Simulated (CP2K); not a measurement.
# CH2BrF (bromofluoromethane) at PBE/TZV2P-MOLOPT-PBE-GTH (core potential)

Aim: the vertical ionisation energy of CH2BrF (bromofluoromethane) at PBE/TZV2P-MOLOPT-PBE-GTH (core potential), from 2 runs. 

The results are computed with CP2K 2026.2.

1 further run of the same task is left out (set aside as unsound or not needed).

**1. Starting point**

The species is CH2BrF (5 atoms), meant as a singlet with charge 0. As SMILES, `FCBr`. Geometry: relaxed at PBE0-D4/def2-TZVP.

Bond lengths: F1–C2 1.352 Å, C2–Br3 1.935 Å, C2–H4 1.088 Å, C2–H5 1.088 Å. Angles: F1–C2–Br3 110.7°, F1–C2–H4 109.8°, F1–C2–H5 109.8°, Br3–C2–H4 106.9°, Br3–C2–H5 106.9°, H4–C2–H5 112.8°.

**2. The energy at PBE/TZV2P-MOLOPT-PBE-GTH (core potential)**

The input, calc.inp:

```
&GLOBAL
 PROJECT calc
 RUN_TYPE ENERGY
 PRINT_LEVEL MEDIUM
&END

&FORCE_EVAL
 METHOD QS
 &DFT
  BASIS_SET_FILE_NAME BASIS_MOLOPT_UZH
  POTENTIAL_FILE_NAME POTENTIAL_UZH
  &QS
   METHOD GPW
   EPS_DEFAULT 1.0E-10
  &END
  &MGRID
   CUTOFF 400
   REL_CUTOFF 50
   NGRIDS 4
  &END
  &POISSON
   PERIODIC NONE
   POISSON_SOLVER MULTIPOLE
  &END
  &SCF
   SCF_GUESS ATOMIC
   EPS_SCF 1.0E-06
   MAX_SCF 40
   &OT
    MINIMIZER DIIS
    PRECONDITIONER FULL_ALL
   &END
   &OUTER_SCF
    EPS_SCF 1.0E-06
    MAX_SCF 5
   &END
  &END
  &XC
   &XC_FUNCTIONAL PBE
   &END
  &END
  &PRINT
   &MOMENTS
    PERIODIC F
    REFERENCE COM
    MAX_MOMENT 1
   &END
   &MO_CUBES
    NLUMO 3
    NHOMO -1
    WRITE_CUBE F
   &END
   &HIRSHFELD OFF
   &END
  &END
 &END
 &SUBSYS
  &CELL
   ABC 9.4 8.9 8.9
   PERIODIC NONE
  &END
  &COORD
   F      0.686900     1.170700     0.163000
   C      0.150000    -0.066700     0.076600
   Br    -1.544900    -0.012500    -0.855200
   H      0.807700    -0.713600    -0.500400
   H     -0.049700    -0.451500     1.074600
  &END
  &TOPOLOGY
   &CENTER_COORDINATES
   &END
  &END
  &KIND F
   BASIS_SET TZV2P-MOLOPT-PBE-GTH-q7
   POTENTIAL GTH-PBE-q7
  &END
  &KIND C
   BASIS_SET TZV2P-MOLOPT-PBE-GTH-q4
   POTENTIAL GTH-PBE-q4
  &END
  &KIND Br
   BASIS_SET TZV2P-MOLOPT-PBE-GTH-q7
   POTENTIAL GTH-PBE-q7
  &END
  &KIND H
   BASIS_SET TZV2P-MOLOPT-PBE-GTH-q1
   POTENTIAL GTH-PBE-q1
  &END
 &END
&END
```

Run with:

```bash
$ OMP_NUM_THREADS=1 cp2k.psmp -i calc.inp > calc.out 2>&1
```

The log of the run:

```text
CP2K| version string:                                       CP2K version 2026.2
[...]
 GLOBAL| Method name                                                        CP2K
[...]
 GLOBAL| Run type                                                         ENERGY
[...]
 DFT| Spin restricted Kohn-Sham (RKS) calculation                            RKS
 DFT| Multiplicity                                                             1
[...]
 DFT| Charge                                                                   0
[...]
 FUNCTIONAL| PBE:
 QS| Method:                                                                 GPW
[...]
 QS| Density cutoff [a.u.]:                                                200.0
[...]
 QS| Relative density cutoff [a.u.]:                                        25.0
[...]
                             - Atoms:                                          5
[...]
                             - Spherical basis functions:                    115
[...]
 Number of electrons:                                                         20
[...]
     1 OT DIIS     0.15E+00    0.7     0.12058292       -42.7938892741 -4.28E+01
[...]
    25 OT DIIS     0.15E+00    0.7     0.00000073       -44.5285528978 -4.03E-11
  *** SCF run converged in    25 steps ***
[...]
  Overlap energy of the core charge distribution:               0.00000068987197
  Self energy of the core charge distribution:               -108.11859082935322
  Core Hamiltonian energy:                                     29.46147518516643
  Hartree energy:                                              43.83590806978111
  Exchange-correlation energy:                                 -9.70734601331237
  Total energy:                                               -44.52855289784610
[...]
                     Mulliken Population Analysis
 #  Atom  Element  Kind  Atomic population                           Net charge
       1     F        1          7.241958                             -0.241958
       2     C        2          3.670104                              0.329896
       3     Br       3          7.179544                             -0.179544
       4     H        4          0.954642                              0.045358
       5     H        4          0.953752                              0.046248
 # Total charge                             20.000000                 -0.000000
[...]
  Dipole moment [Debye]
    X=  0.7854868E+00 Y= -0.1323840E+01 Z=  0.6625839E+00  Total=      1.6758760
[...]
 WARNING : did not converge in ot_eigensolver
 number of iterations          299  exceeded maximum
 current gradient / target gradient   1.7835433907951805E-004  /    1.0000000000000001E-005
[...]
 HOMO - LUMO gap [eV] :    5.673123
 ENERGY| Total FORCE_EVAL ( QS ) energy [hartree]            -44.528552897846104
[...]
```

Run time: 20 s. Hardware: 1 thread of Arm Neoverse V2, shared host; peak memory 0.62 GiB.

**3. The doublet cation**

The input, molecule.inp:

```
&FORCE_EVAL
 METHOD QUICKSTEP
 &DFT
  BASIS_SET_FILE_NAME BASIS_MOLOPT_UZH
  POTENTIAL_FILE_NAME POTENTIAL_UZH
  CHARGE 1
  MULTIPLICITY 2
  UNRESTRICTED_KOHN_SHAM T
  &QS
   METHOD GPW
   EPS_DEFAULT 1.0E-10
  &END QS
  &MGRID
   CUTOFF 400
   REL_CUTOFF 50
   NGRIDS 4
  &END MGRID
  &POISSON
   PERIODIC NONE
   POISSON_SOLVER MULTIPOLE
  &END POISSON
  &SCF
   SCF_GUESS ATOMIC
   EPS_SCF 1.0E-06
   MAX_SCF 50
   &OT
    MINIMIZER DIIS
    PRECONDITIONER FULL_ALL
   &END OT
   &OUTER_SCF
    EPS_SCF 1.0E-06
    MAX_SCF 10
   &END OUTER_SCF
  &END SCF
  &XC
   &XC_FUNCTIONAL PBE
   &END XC_FUNCTIONAL
  &END XC
  &PRINT
   &MOMENTS
    PERIODIC F
    REFERENCE COM
    MAX_MOMENT 1
   &END MOMENTS
   &MO_CUBES
    NLUMO 5
    NHOMO -1
    WRITE_CUBE F
   &END MO_CUBES
   &HIRSHFELD OFF
   &END HIRSHFELD
  &END PRINT
 &END DFT
 &SUBSYS
  &CELL
   ABC 9.4 8.9 8.9
   PERIODIC NONE
  &END CELL
  &COORD
   F      0.686900     1.170700     0.163000
   C      0.150000    -0.066700     0.076600
   Br    -1.544900    -0.012500    -0.855200
   H      0.807700    -0.713600    -0.500400
   H     -0.049700    -0.451500     1.074600
  &END COORD
  &TOPOLOGY
   &CENTER_COORDINATES
   &END CENTER_COORDINATES
  &END TOPOLOGY
  &KIND F
   BASIS_SET TZV2P-MOLOPT-PBE-GTH-q7
   POTENTIAL GTH-PBE-q7
  &END KIND
  &KIND C
   BASIS_SET TZV2P-MOLOPT-PBE-GTH-q4
   POTENTIAL GTH-PBE-q4
  &END KIND
  &KIND Br
   BASIS_SET TZV2P-MOLOPT-PBE-GTH-q7
   POTENTIAL GTH-PBE-q7
  &END KIND
  &KIND H
   BASIS_SET TZV2P-MOLOPT-PBE-GTH-q1
   POTENTIAL GTH-PBE-q1
  &END KIND
 &END SUBSYS
&END FORCE_EVAL

&GLOBAL
 PROJECT_NAME molecule
 RUN_TYPE ENERGY
 PRINT_LEVEL MEDIUM
&END GLOBAL
```

Run with:

```bash
$ OMP_NUM_THREADS=1 cp2k.psmp -i molecule.inp -o molecule.out
```

The log of the run, cut to the lines that bear on the results:

```text
CP2K| version string:                                       CP2K version 2026.2
[...]
 GLOBAL| Method name                                                        CP2K
[...]
 GLOBAL| Run type                                                         ENERGY
[...]
 DFT| Spin unrestricted (spin-polarized) Kohn-Sham calculation               UKS
 DFT| Multiplicity                                                             2
[...]
 DFT| Charge                                                                   1
[...]
 FUNCTIONAL| PBE:
 QS| Method:                                                                 GPW
[...]
 QS| Density cutoff [a.u.]:                                                200.0
[...]
 QS| Relative density cutoff [a.u.]:                                        25.0
[...]
                             - Atoms:                                          5
[...]
                             - Spherical basis functions:                    115
[...]
 Number of electrons:                                                         10
[...]
     1 OT DIIS     0.15E+00    1.1     0.06755472       -42.4224974044 -4.24E+01
[...]
     6 OT DIIS     0.15E+00    1.2     0.00000051       -44.1387748547 -2.63E-09
  *** SCF run converged in     6 steps ***
[...]
  Overlap energy of the core charge distribution:               0.00000068987197
  Self energy of the core charge distribution:               -108.11859082935322
  Core Hamiltonian energy:                                     29.08582451115679
  Hartree energy:                                              44.26545892901311
  Exchange-correlation energy:                                 -9.37146815543432
  Total energy:                                               -44.13877485474567
[...]
                     Mulliken Population Analysis
 #  Atom  Element  Kind  Atomic population (alpha,beta) Net charge  Spin moment
       1     F        1         3.608875     3.539796    -0.148672     0.069079
       2     C        2         1.821745     1.812170     0.366085     0.009575
       3     Br       3         3.654380     2.853222     0.492398     0.801159
       4     H        4         0.457551     0.397446     0.145003     0.060105
[...]
  Dipole moment [Debye]
    X=  0.1035073E+01 Y= -0.2002178E+01 Z=  0.9059520E+00  Total=      2.4291647
[...]
 HOMO - LUMO gap [eV] :    0.620354
 ENERGY| Total FORCE_EVAL ( QS ) energy [hartree]            -44.138774854745670
[...]
```

It took 69 s on 1 thread of Arm Neoverse V2, shared host; peak memory 0.77 GiB.

**4. What came out**

Level: PBE/TZV2P-MOLOPT-PBE-GTH (core potential).

| quantity | value |
| --- | --- |
| singlet CH2BrF: total energy | -44.52855 Eh |
| singlet CH2BrF: dipole moment | 1.68 D |
| singlet CH2BrF: HOMO energy | -6.90 eV |
| singlet CH2BrF: LUMO energy | -1.23 eV |
| singlet CH2BrF: HOMO–LUMO gap | 5.67 eV |
| doublet cation: total energy | -44.13877 Eh |
| doublet cation: HOMO energy (highest over α and β) | -14.83 eV |
| doublet cation: LUMO energy (lowest over α and β) | -14.21 eV |
| doublet cation: ⟨S²⟩ | 0.752 |
| vertical ionisation energy (to the doublet cation) | 10.606 eV |

In words: The vertical ionisation energy comes to 10.61 eV (1023 kJ/mol). −ε(HOMO) before ionisation, 6.90 eV, is 3.70 eV below this ionisation energy.
